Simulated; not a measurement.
# Cr (diamond type): how the settings move a single-point run, part 2 of 2

Question: which choices in the input matter for Cr (diamond type)?

Reference level DFT, PBEsol, PAW with the program's default frozen-core files, scalar-relativistic.

## (4) Variant: xc lda, dispersion d3bj, ecutrho_ratio 12

Contents of input.yaml:

```yaml
crystal:
  lattice:
    - [0.0, 2.5051559131, 2.5051559131]
    - [2.5051559131, 0.0, 2.5051559131]
    - [2.5051559131, 2.5051559131, 0.0]
  atoms:
    - { symbol: Cr, position: [-0.125, -0.125, -0.125], spin: 2.0 }
    - { symbol: Cr, position: [0.125, 0.125, 0.125], spin: 2.0 }
magnetization:
  spin_polarized: true
kpoints:
  mp_grid: { grid: [14, 14, 14] }
  band_path:
    path:
      - [0.0, 0.0, 0.0]
      - [0.5, 0.0, 0.5]
      - [0.625, 0.25, 0.625]
      - [0.375, 0.375, 0.75]
      - [0.0, 0.0, 0.0]
      - [0.5, 0.5, 0.5]
      - [0.5, 0.25, 0.75]
      - [0.5, 0.0, 0.5]
    npoints: 8
scf:
  occupations: { method: fermi_dirac, width: 0.08 }
hamiltonian:
  xc: lda
  pseudopotentials: { kind: paw }
  dispersion: d3bj
output:
  forces: true
  stress: true
  eigenvalues: true
  populations: true
basis:
  ecutrho_ratio: 12
```

Command:

```console
$ dft run input.yaml --threads 1 --pin off --max-ram 3072MiB --backend cpu --events-out ev --progress --plain --runs-dir out
```

The program printed:

```text
Warning: the engine holds no damping parameters fitted to this dispersion correction and functional, so the run takes those fitted to pbe (hamiltonian.dispersion, under Limitations)
Engine: dft
Pseudopotentials: kind: paw
Pseudopotential: Cr, paw, valence charge 14, recommended cutoff 420 eV (normal)
Functional definition: SPW92
  exchange = slater_x
  correlation = pw_c
Crystal: 2 atoms, lattice volume = 31.444 Å³
Basis set: ecut = 420 eV, 609 PW (Γ)
Bands: 20, of which v1, the nominal top of the filled ones, is band 14 counted from 1 (13 counted from 0)
Symmetry: 48 space group operations
Space group: Fd-3m (ITA 227), of the structure as read, at distance tolerance 3.2e-5 Å
Magnetic group: BNS 227.128 (UNI 1630), of the structure as read, at distance tolerance 3.2e-5 Å
k-points: 104 of 2744
Non-local potential: Cr, projectors of the file, l = 0: 3, l = 1: 2, l = 2: 3, l = 3: 1
PAW form: soft (Blöchl's): semilocal exchange-correlation on the pseudo side does not see the compensation charge
PAW frozen core: Cr, regenerated for the run's functional, and the local potential with it (the file was generated under x = pbe(κ = 0.804, μ = 0.2195149727645171), c = pbe(β = 0.06672455060314922))
PAW one-centre angular grid: Cr, 590 points (default); XC on 64 Gauss nodes
Initial density: superposition of atomic densities (chi_scale 0.1, normalization cell)
Starting moments: Σ|m| = 4 μB on 2 of 2 sites
Initial wavefunctions: pseudopotential atomic-orbital guess
Functional: x = slater, c = lda
SCF iter   1: F=—  HF=-6645.975194 eV  |F-HF|=—  |Δ(HF+E_count)|=         —  Δρ=1.61e-1 (↑1.61e-1 ↓5.54e-2)  dr2=4.50e0  dr2_m=2.88e0  M=1.210 μB ∫|m|=1.210 μB  β_m=0.30  ethr=3.10e-3  ⟨swp⟩=3.0  Hψ=15441  notcnv=0
Mixer restart at iter 1: flushing history
preconditioner: auto → Kerker (q_TF=auto, 2.676 Å⁻¹)  [metal: Δε(μ)=0.001 eV  Ē_g=4.707 eV  σ=0.080 eV  W_gap=0.00  n_scr=14 (ndim 8)  ℏωp=22.9 eV  f_vac=0.000  D(μ)=4.16/eV (n_scr^D=58)]
spin=Collinear: Kerker preconditioning applied to the charge; magnetization (m = ρ↑ − ρ↓) channel mixes plain (no charge-response kernel on spin).
SCF iter   2: F=—  HF=-6643.587033 eV  |F-HF|=—  |Δ(HF+E_count)|=    2.39e0  Δρ=9.89e-2 (↑9.89e-2 ↓5.04e-2)  dr2=1.07e0  dr2_m=1.46e0  M=1.149 μB ∫|m|=1.149 μB  β_m=0.52  ethr=3.10e-3  ⟨swp⟩=3.0  Hψ=9785  notcnv=0  defer=11
SCF iter   3: F=—  HF=-6642.954929 eV  |F-HF|=—  |Δ(HF+E_count)|=   6.32e-1  Δρ=3.31e-2 (↑3.18e-2 ↓3.31e-2)  dr2=1.58e-2  dr2_m=2.93e-1  M=0.642 μB ∫|m|=0.642 μB  β_m=0.76  ethr=3.10e-3  ⟨swp⟩=2.1  Hψ=6902  notcnv=0  defer=10
SCF iter   4: F=—  HF=-6643.044015 eV  |F-HF|=—  |Δ(HF+E_count)|=   8.91e-2  Δρ=4.89e-3 (↑4.31e-3 ↓4.89e-3)  dr2=2.85e-2  dr2_m=5.86e-4  M=0.083 μB ∫|m|=0.083 μB  β_m=0.87  ethr=5.63e-5  ⟨swp⟩=2.1  Hψ=9572  notcnv=0  defer=1
SCF iter   5: F=—  HF=-6643.036541 eV  |F-HF|=—  |Δ(HF+E_count)|=   7.47e-3  Δρ=2.84e-3 (↑2.84e-3 ↓1.13e-3)  dr2=1.42e-3  dr2_m=7.26e-4  M=0.038 μB ∫|m|=0.038 μB  β_m=0.94  ethr=5.63e-5  ⟨swp⟩=2.0  Hψ=6670  notcnv=0  defer=1
SCF iter   6: F=—  HF=-6643.037681 eV  |F-HF|=—  |Δ(HF+E_count)|=   1.14e-3  Δρ=9.85e-4 (↑9.85e-4 ↓3.15e-4)  dr2=2.94e-4  dr2_m=5.80e-5  M=0.010 μB ∫|m|=0.010 μB  β_m=0.97  ethr=5.09e-6  ⟨swp⟩=2.1  Hψ=5614  notcnv=0
SCF iter   7: F=—  HF=-6643.037690 eV  |F-HF|=—  |Δ(HF+E_count)|=   9.09e-6  Δρ=2.14e-4 (↑2.14e-4 ↓1.24e-4)  dr2=4.66e-6  dr2_m=7.52e-6  M=0.003 μB ∫|m|=0.003 μB  β_m=0.98  ethr=1.05e-6  ⟨swp⟩=2.7  Hψ=6858  notcnv=0
SCF iter   8: F=—  HF=-6643.037691 eV  |F-HF|=—  |Δ(HF+E_count)|=   7.02e-7  Δρ=6.16e-5 (↑2.00e-5 ↓6.16e-5)  dr2=8.19e-7  dr2_m=4.22e-7  M=-0.001 μB ∫|m|=0.001 μB  β_m=0.99  ethr=1.66e-8  ⟨swp⟩=1.5  Hψ=4857  notcnv=0
SCF iter   9: F=—  HF=-6643.037691 eV  |F-HF|=—  |Δ(HF+E_count)|=   2.21e-7  Δρ=8.22e-6 (↑7.15e-6 ↓8.22e-6)  dr2=1.24e-9  dr2_m=1.66e-8  M=0.000 μB ∫|m|=0.000 μB  β_m=0.99  ethr=2.92e-9  ⟨swp⟩=2.2  Hψ=5784  notcnv=0
SCF iter  10: F=—  HF=-6643.037691 eV  |F-HF|=—  |Δ(HF+E_count)|=  6.58e-10  Δρ=1.01e-6 (↑1.01e-6 ↓9.96e-7)  dr2=9.65e-11  dr2_m=2.68e-10  M=0.000 μB ∫|m|=0.000 μB  β_m=1.00  ethr=4.43e-12  ⟨swp⟩=2.0  Hψ=7127  notcnv=0
SCF iter  11: F=-6643.037691 eV  HF=-6643.037691 eV  |F-HF|=1.27e-11  |Δ(HF+E_count)|=  2.73e-12  Δρ=1.22e-7 (↑1.22e-7 ↓9.23e-8)  dr2=1.92e-11  dr2_m=1.44e-13  M=0.000 μB ∫|m|=0.000 μB  ethr=1.00e-12  ⟨swp⟩=1.0  Hψ=9731  notcnv=0
SCF 1 converged in 11 iterations: F = -6643.037691 eV  dr2 = 1.92e-11
Symmetry: 24 space group operations
k-points: 104 of 2744 (time reversal used)
Initial density: read from a saved state, or passed on in memory by an earlier SCF of this step, an earlier step, the calling program or the single point that the run made first
Starting moments: Σ|m| = 4 μB on 2 of 2 sites; this step starts from the density that it was given
Initial wavefunctions: those read from a saved state, or passed on in memory by an earlier step or the calling program
iter 1 solved again at ethr=1.00e-12 eV; its pass at ethr=3.57e-6 eV (dr2=1.94e-11 eV) is discarded
SCF iter   1: F=—  HF=-6643.037691 eV  |F-HF|=—  |Δ(HF+E_count)|=         —  Δρ=1.22e-7 (↑1.22e-7 ↓9.29e-8)  dr2=1.93e-11  dr2_m=1.34e-13  M=0.000 μB ∫|m|=0.000 μB  ethr=1.00e-12  ⟨swp⟩=1.0  Hψ=21362  notcnv=0
preconditioner: auto → Kerker (q_TF=auto, 2.676 Å⁻¹)  [metal: Δε(μ)=0.002 eV  Ē_g=4.164 eV  σ=0.080 eV  W_gap=0.01  n_scr=14 (ndim 8)  ℏωp=22.9 eV  f_vac=0.000  D(μ)=3.76/eV (n_scr^D=58)]
spin=Collinear: Kerker preconditioning applied to the charge; magnetization (m = ρ↑ − ρ↓) channel mixes plain (no charge-response kernel on spin).
SCF iter   2: F=—  HF=-6643.076080 eV  |F-HF|=—  |Δ(HF+E_count)|=   3.84e-2  Δρ=6.31e-3 (↑6.31e-3 ↓6.30e-3)  dr2=5.18e-5  dr2_m=1.14e-2  M=0.000 μB ∫|m|=2.085 μB  ethr=3.57e-6  ⟨swp⟩=1.0  Hψ=20114  notcnv=0
SCF iter   3: F=—  HF=-6643.100944 eV  |F-HF|=—  |Δ(HF+E_count)|=   2.49e-2  Δρ=1.26e-4 (↑1.25e-4 ↓1.26e-4)  dr2=9.35e-6  dr2_m=9.89e-7  M=0.000 μB ∫|m|=3.193 μB  ethr=3.57e-6  ⟨swp⟩=1.0  Hψ=12922  notcnv=0
SCF iter   4: F=—  HF=-6643.100941 eV  |F-HF|=—  |Δ(HF+E_count)|=   3.18e-6  Δρ=6.52e-6 (↑6.48e-6 ↓6.52e-6)  dr2=2.46e-8  dr2_m=3.55e-9  M=0.000 μB ∫|m|=3.189 μB  ethr=3.57e-10  ⟨swp⟩=2.0  Hψ=11871  notcnv=0
SCF iter   5: F=-6643.100941 eV  HF=-6643.100941 eV  |F-HF|=1.97e-9  |Δ(HF+E_count)|=   2.64e-8  Δρ=1.64e-6 (↑1.62e-6 ↓1.64e-6)  dr2=1.79e-9  dr2_m=8.93e-11  M=-0.000 μB ∫|m|=3.189 μB  ethr=3.57e-10  ⟨swp⟩=1.0  Hψ=9608  notcnv=0
SCF iter   6: F=-6643.100941 eV  HF=-6643.100941 eV  |F-HF|=1.96e-9  |Δ(HF+E_count)|=  3.00e-11  Δρ=1.65e-6 (↑1.62e-6 ↓1.65e-6)  dr2=1.79e-9  dr2_m=9.61e-11  M=-0.000 μB ∫|m|=3.189 μB  ethr=6.40e-12  ⟨swp⟩=1.0  Hψ=12270  notcnv=0
SCF 2 converged in 6 iterations: F = -6643.100941 eV  dr2 = 1.79e-9
iter 1 solved again at ethr=6.38e-12 eV; its pass at ethr=3.10e-3 eV (dr2=1.79e-9 eV) is discarded
SCF iter   1: F=—  HF=-6643.100941 eV  |F-HF|=—  |Δ(HF+E_count)|=         —  Δρ=1.65e-6 (↑1.62e-6 ↓1.65e-6)  dr2=1.78e-9  dr2_m=9.76e-11  M=-0.000 μB ∫|m|=3.189 μB  β_m=0.30  ethr=6.38e-12  ⟨swp⟩=1.0  Hψ=16376  notcnv=0
preconditioner: auto → Kerker (q_TF=auto, 2.676 Å⁻¹)  [metal: Δε(μ)=0.007 eV  Ē_g=4.383 eV  σ=0.080 eV  W_gap=0.02  n_scr=14 (ndim 8)  ℏωp=22.9 eV  f_vac=0.000  D(μ)=2.00/eV (n_scr^D=14)]
spin=Collinear: Kerker preconditioning applied to the charge; magnetization (m = ρ↑ − ρ↓) channel mixes plain (no charge-response kernel on spin).
SCF iter   2: F=-6643.100941 eV  HF=-6643.100941 eV  |F-HF|=2.21e-10  |Δ(HF+E_count)|=  5.23e-10  Δρ=6.34e-7 (↑6.34e-7 ↓5.93e-7)  dr2=2.27e-10  dr2_m=1.13e-11  M=0.000 μB ∫|m|=3.189 μB  ethr=6.37e-12  ⟨swp⟩=2.0  Hψ=7938  notcnv=0
SCF 3 converged in 2 iterations: F = -6643.100941 eV  dr2 = 2.27e-10
Starting moments: Σ|m| = 10 μB on 2 of 2 sites
SCF iter   1: F=—  HF=-6639.032901 eV  |F-HF|=—  |Δ(HF+E_count)|=         —  Δρ=2.84e-1 (↑2.84e-1 ↓1.84e-1)  dr2=3.45e0  dr2_m=1.57e1  M=5.413 μB ∫|m|=5.419 μB  β_m=0.30  ethr=3.10e-3  ⟨swp⟩=3.1  Hψ=14810  notcnv=0
preconditioner: auto → Kerker (q_TF=auto, 2.676 Å⁻¹)  [metal: Δε(μ)=0.041 eV  Ē_g=5.409 eV  σ=0.080 eV  W_gap=0.13  n_scr=14 (ndim 8)  ℏωp=22.9 eV  f_vac=0.000  D(μ)=1.95/eV (n_scr^D=14)]
spin=Collinear: Kerker preconditioning applied to the charge; magnetization (m = ρ↑ − ρ↓) channel mixes plain (no charge-response kernel on spin).
SCF iter   2: F=—  HF=-6639.918010 eV  |F-HF|=—  |Δ(HF+E_count)|=   8.85e-1  Δρ=1.97e-1 (↑1.97e-1 ↓1.52e-1)  dr2=8.63e-1  dr2_m=8.75e0  M=5.039 μB ∫|m|=5.047 μB  β_m=0.30  ethr=3.10e-3  ⟨swp⟩=2.5  Hψ=8750  notcnv=0  defer=94
SCF iter   3: F=—  HF=-6640.614681 eV  |F-HF|=—  |Δ(HF+E_count)|=   6.97e-1  Δρ=1.40e-1 (↑1.37e-1 ↓1.40e-1)  dr2=2.83e-2  dr2_m=5.50e0  M=4.562 μB ∫|m|=4.570 μB  β_m=0.30  ethr=3.08e-3  ⟨swp⟩=2.8  Hψ=7390  notcnv=0  defer=93
SCF iter   4: F=—  HF=-6641.231355 eV  |F-HF|=—  |Δ(HF+E_count)|=   6.17e-1  Δρ=1.24e-1 (↑1.24e-1 ↓1.17e-1)  dr2=1.82e-2  dr2_m=4.20e0  M=3.988 μB ∫|m|=3.994 μB  β_m=0.30  ethr=1.01e-4  ⟨swp⟩=2.2  Hψ=9250  notcnv=0  defer=54
SCF iter   5: F=—  HF=-6641.681472 eV  |F-HF|=—  |Δ(HF+E_count)|=   4.50e-1  Δρ=1.04e-1 (↑1.03e-1 ↓1.04e-1)  dr2=1.16e-2  dr2_m=3.10e0  M=3.505 μB ∫|m|=3.508 μB  β_m=0.30  ethr=6.51e-5  ⟨swp⟩=1.5  Hψ=6216  notcnv=0  defer=54
SCF iter   6: F=—  HF=-6642.020374 eV  |F-HF|=—  |Δ(HF+E_count)|=   3.39e-1  Δρ=9.17e-2 (↑9.17e-2 ↓9.06e-2)  dr2=1.21e-2  dr2_m=2.39e0  M=3.050 μB ∫|m|=3.051 μB  β_m=0.30  ethr=4.13e-5  ⟨swp⟩=2.0  Hψ=7213  notcnv=0  defer=46
SCF iter   7: F=—  HF=-6642.297497 eV  |F-HF|=—  |Δ(HF+E_count)|=   2.77e-1  Δρ=8.24e-2 (↑8.24e-2 ↓7.89e-2)  dr2=3.30e-2  dr2_m=1.85e0  M=2.643 μB ∫|m|=2.643 μB  β_m=0.30  ethr=4.13e-5  ⟨swp⟩=2.0  Hψ=6559  notcnv=0  defer=39
SCF iter   8: F=—  HF=-6642.505434 eV  |F-HF|=—  |Δ(HF+E_count)|=   2.08e-1  Δρ=7.19e-2 (↑7.19e-2 ↓6.59e-2)  dr2=3.80e-2  dr2_m=1.35e0  M=2.348 μB ∫|m|=2.348 μB  β_m=0.30  ethr=4.13e-5  ⟨swp⟩=2.0  Hψ=6078  notcnv=0  defer=34
SCF iter   9: F=—  HF=-6642.645501 eV  |F-HF|=—  |Δ(HF+E_count)|=   1.40e-1  Δρ=5.99e-2 (↑5.99e-2 ↓5.39e-2)  dr2=2.68e-2  dr2_m=9.17e-1  M=2.144 μB ∫|m|=2.144 μB  β_m=0.30  ethr=4.13e-5  ⟨swp⟩=2.4  Hψ=6762  notcnv=0  defer=28
SCF iter  10: F=—  HF=-6642.745201 eV  |F-HF|=—  |Δ(HF+E_count)|=   9.97e-2  Δρ=4.95e-2 (↑4.95e-2 ↓4.45e-2)  dr2=2.36e-2  dr2_m=6.23e-1  M=1.976 μB ∫|m|=1.976 μB  β_m=0.30  ethr=4.13e-5  ⟨swp⟩=1.7  Hψ=5404  notcnv=0  defer=28
Mixer restart at iter 10: flushing history
spin-set hold released at iteration 10 (site moments contracting): the magnetisation degrees of freedom join the quasi-Newton model from the next iteration; the mixer history was flushed
SCF iter  11: F=—  HF=-6642.808987 eV  |F-HF|=—  |Δ(HF+E_count)|=   6.38e-2  Δρ=3.94e-2 (↑3.94e-2 ↓3.82e-2)  dr2=1.42e-2  dr2_m=4.26e-1  M=1.830 μB ∫|m|=1.830 μB  β_m=0.48  ethr=4.13e-5  ⟨swp⟩=2.0  Hψ=6277  notcnv=0  defer=21
SCF iter  12: F=—  HF=-6642.962064 eV  |F-HF|=—  |Δ(HF+E_count)|=   1.53e-1  Δρ=2.06e-2 (↑2.06e-2 ↓1.62e-2)  dr2=6.17e-3  dr2_m=9.58e-2  M=1.138 μB ∫|m|=1.138 μB  β_m=0.59  ethr=4.13e-5  ⟨swp⟩=2.1  Hψ=7227  notcnv=0  defer=14
SCF iter  13: F=—  HF=-6643.019487 eV  |F-HF|=—  |Δ(HF+E_count)|=   5.74e-2  Δρ=7.44e-3 (↑7.44e-3 ↓7.08e-3)  dr2=8.72e-4  dr2_m=1.44e-2  M=0.517 μB ∫|m|=0.517 μB  β_m=0.80  ethr=2.20e-5  ⟨swp⟩=2.0  Hψ=8136  notcnv=0  defer=10
SCF iter  14: F=—  HF=-6643.036060 eV  |F-HF|=—  |Δ(HF+E_count)|=   1.66e-2  Δρ=2.87e-3 (↑2.87e-3 ↓1.46e-3)  dr2=1.39e-3  dr2_m=9.60e-4  M=0.155 μB ∫|m|=0.155 μB  β_m=0.90  ethr=3.11e-6  ⟨swp⟩=2.1  Hψ=7414  notcnv=0  defer=3
SCF iter  15: F=—  HF=-6643.037528 eV  |F-HF|=—  |Δ(HF+E_count)|=   1.47e-3  Δρ=9.63e-4 (↑8.05e-4 ↓9.63e-4)  dr2=7.18e-5  dr2_m=2.15e-4  M=-0.049 μB ∫|m|=0.049 μB  β_m=0.94  ethr=3.11e-6  ⟨swp⟩=2.0  Hψ=6111  notcnv=0  defer=3
SCF iter  16: F=—  HF=-6643.037690 eV  |F-HF|=—  |Δ(HF+E_count)|=   1.62e-4  Δρ=1.10e-4 (↑6.64e-5 ↓1.10e-4)  dr2=3.93e-6  dr2_m=7.55e-7  M=0.004 μB ∫|m|=0.004 μB  β_m=0.97  ethr=2.56e-7  ⟨swp⟩=2.8  Hψ=7135  notcnv=0  defer=1
SCF iter  17: F=—  HF=-6643.037691 eV  |F-HF|=—  |Δ(HF+E_count)|=   5.82e-7  Δρ=2.06e-5 (↑2.00e-5 ↓2.06e-5)  dr2=3.15e-7  dr2_m=4.60e-8  M=0.001 μB ∫|m|=0.001 μB  β_m=0.94  ethr=1.40e-8  ⟨swp⟩=2.6  Hψ=5400  notcnv=0  defer=1
SCF iter  18: F=—  HF=-6643.037691 eV  |F-HF|=—  |Δ(HF+E_count)|=   7.92e-8  Δρ=1.87e-5 (↑1.87e-5 ↓7.92e-6)  dr2=1.16e-7  dr2_m=4.00e-8  M=0.001 μB ∫|m|=0.001 μB  β_m=0.97  ethr=1.12e-9  ⟨swp⟩=2.5  Hψ=6979  notcnv=0  defer=1
iter 19 did not close the SCF: its close was put off for a magnetic moment that had not settled (scf_convergence_deferred on its scf_iter line)
SCF iter  19: F=-6643.037691 eV  HF=-6643.037691 eV  |F-HF|=4.75e-10  |Δ(HF+E_count)|=   1.06e-8  Δρ=2.89e-6 (↑2.89e-6 ↓2.19e-6)  dr2=1.47e-9  dr2_m=1.37e-9  M=-0.000 μB ∫|m|=0.000 μB  β_m=0.98  ethr=3.57e-10  ⟨swp⟩=2.0  Hψ=7315  notcnv=0
SCF iter  20: F=-6643.037691 eV  HF=-6643.037691 eV  |F-HF|=1.13e-10  |Δ(HF+E_count)|=   1.98e-9  Δρ=6.27e-7 (↑2.96e-7 ↓6.27e-7)  dr2=1.83e-10  dr2_m=1.38e-11  M=0.000 μB ∫|m|=0.000 μB  ethr=5.24e-12  ⟨swp⟩=1.0  Hψ=12223  notcnv=0
SCF 4 converged in 20 iterations: F = -6643.037691 eV  dr2 = 1.83e-10
WARN: the starting moments were not kept: 1 of 2 ended reversed and 1 kept their direction, counting a site from 0.1 of the cell's largest site moment. The largest reversed, site 1 (counted from 0, in the order of the report's site_moments_mub), started with +2.0 μB and closes at -1.4e0 μB in its sphere. The net magnetisation is 2.9e-8 μB in size, at most 0.1 of the 4 μB that the starting moments add up to as vectors. The SCF closed on another magnetic arrangement than the starting moments describe; that does not show which of the two is lower. This SCF took its magnetisation from a saved state (the deck's checkpoint.read, a session's seed or a resume), or from the single point or search that the run made first, and not from the starting moments. Where the run's atoms have moved since that state, how it is taken is a key of its own (checkpoint.density_extrapolation: follow_atoms, where typed, takes the whole of its magnetisation to them with its atoms, but for some exceptions; the density_extrapolation keyword of a session's seed is the same key). To be rid of a resumed run's state, run its deck in a fresh run directory. To be rid of the state of a single point that the run made first, give starting moments in the input or, where a deck that gives them still makes one, type scf.lower_state_search: off. To try another start, run it without that state.
NSCF: frozen V_eff on 57 k-points
SCF converged after 2 iterations
Magnetization: 0.0000 μB (14.0000 up, 14.0000 down)
Absolute magnetization: 3.1894 μB (∫|ρ↑−ρ↓|, with the PAW one-centre terms)
Spin contamination: 0.9718 ħ² per cell (⟨S²⟩ above its minimum at these occupations)
Per-site moments (μB) at R_I (Å): [(1.4139923774802448, 0.894930572738978), (-1.4139922781786052, 0.894930572738978)]
Free energy (F): -6643.100941 eV
Harris-Foulkes:  -6643.100941 eV  (|F-HF|=2.21e-10)
Internal energy: -6643.056236 eV  (E = F + TS)
E sigma→0 (E₀):  -6643.078589 eV
Entropy (-TS):   -0.044704 eV (-22.352 meV/atom)
Fermi energy:    12.770025 eV
--- Per-component energies (eV) ---
  E_band       = -444.065685
  E_kinetic    = 694.383597
  E_local      = -3363.565970  (includes V_loc(G=0)·N_el)
  E_nonlocal   = 181.229537
  E_hartree    = 1448.520986
  E_xc         = -274.839484
  E_vxc        = -352.507026  (∫ρ·V_xc dr)
  E_paw        = -2293.744822  (= ΣΔE_a)
  E_vpaw       = -500.646748  (= ΣTr[D̂ρ^β])
  E_aug_tail   = -0.000023  (compensation charges beyond the density's cutoff)
  E_ewald      = -3034.406843
  E_disp       = -1.363464  (pairwise vdW)
  E_core_change = 0.730249  (= ΣΔE_core)
  E_smearing   = -0.044704  (= −TS)
  E_closure    = -0.000000  (closes the sum)
  Σ components = -6643.100941   (vs F -6643.100941, Δ=0.00e0)
--- Forces (eV/Å), atoms counted from 1 ---
  atom   1  Cr    -0.00000000     0.00000000     0.00000000
  atom   2  Cr     0.00000000    -0.00000000     0.00000000
  max |Σ_I F_I| component: 2.96e-16 eV/Å
--- Stress (GPa, compression-positive) ---
       -7.085189      -0.000000       0.000000
        0.000000      -7.085189      -0.000000
        0.000000      -0.000000      -7.085189
  P = ⅓ Tr σ = -7.0852 GPa (-70.852 kbar)
--- Band table (eV; the first three rows and the last of 208) ---
  k-point 0 ↑: bands = ["-58.1212", "-56.4076", "-29.9457", "-29.9457", "-29.9457", "-28.1633", "-28.1633", "-28.1633", "6.8794", "10.9791", "10.9791", "11.5368", "11.5368", "11.5368", "14.0138", "14.0138", "14.0138", "16.2153", "16.2153", "27.1141"]
  k-point 1 ↑: bands = ["-58.1187", "-56.4104", "-29.9490", "-29.9490", "-29.9460", "-28.1638", "-28.1598", "-28.1598", "6.9836", "10.9237", "10.9237", "11.5382", "11.6223", "11.6223", "13.9261", "14.0077", "14.0077", "16.2117", "16.2117", "25.4609"]
  k-point 2 ↑: bands = ["-58.1116", "-56.4183", "-29.9583", "-29.9583", "-29.9470", "-28.1651", "-28.1500", "-28.1500", "7.2896", "10.8347", "10.8347", "11.5495", "11.7829", "11.7829", "13.6742", "14.0086", "14.0086", "16.1973", "16.1973", "23.5962"]
  k-point 103 ↓: bands = ["-58.0510", "-56.4862", "-30.0946", "-30.0887", "-29.8150", "-28.2978", "-28.0253", "-28.0183", "9.8723", "9.8832", "11.7615", "12.0410", "12.4013", "12.8791", "13.0340", "13.5645", "16.2457", "16.4251", "17.1068", "17.3115"]
--- Löwdin populations: 2 sites ---
  site symbol       q [e]    m [muB]
     0     Cr     13.9689     1.8331
     1     Cr     13.9689    -1.8331
  spilling = 0.002221 (of n_electrons = 28.000000)
```

Wall time 78 s (1 thread of Arm Neoverse V1, shared host); peak memory 0.66 GiB.

Total energies don't compare across a change of functional; the pressure goes from 7.4 to -7.1 GPa and the absolute moment goes from 3.93 to 3.19 μB. The dispersion term and numerical grids changed too.

## (5) Comparison

What follows sums up all 2 parts.

```csv
run,ending,energy change,pressure (GPa),abs. moment (μB),force (eV/Å),cycles,time
reference,converged,0,7.4,3.93,0.00,46,2 min
"1: occupations.method cold, occupations.width 0.01, xc_grid 4",converged,-0.8 meV/atom (σ→0),7.5,3.98,0.00,34,91 s
"2: xc lda, dispersion d3bj, ecutrho_ratio 12",converged,not comparable,-7.1,3.19,0.00,39,78 s
```

Times don't compare one to one where runs were asked for different outputs or read a saved state (see the inputs); cycles may leave out searches for a lower state.

Residual by cycle in the longest SCF loop of each run; runs are numbered as in the table. The quantity is the density residual dr2, in eV.

```csv
cycle,reference,run 1,run 2
1,3.54,4.55,3.45
3,0.0323,0.32,0.0283
5,0.00949,0.0195,0.0116
7,0.021,0.00118,0.033
9,0.0477,6.3e-6,0.0268
11,0.0463,4.3e-7,0.0142
12,0.0289,7.4e-9,0.00617
14,0.00107,8.0e-10,0.00139
16,3.3e-4,-,3.9e-6
18,1.7e-6,-,1.2e-7
20,1.5e-8,-,1.8e-10
22,2.3e-11,-,-
```

**Reading.** «occupations.method cold, occupations.width 0.01, xc_grid 4» moves the energy by -0.8 meV/atom. The pressure spans -7.1 to 7.5 GPa over the reference and the converged variants.
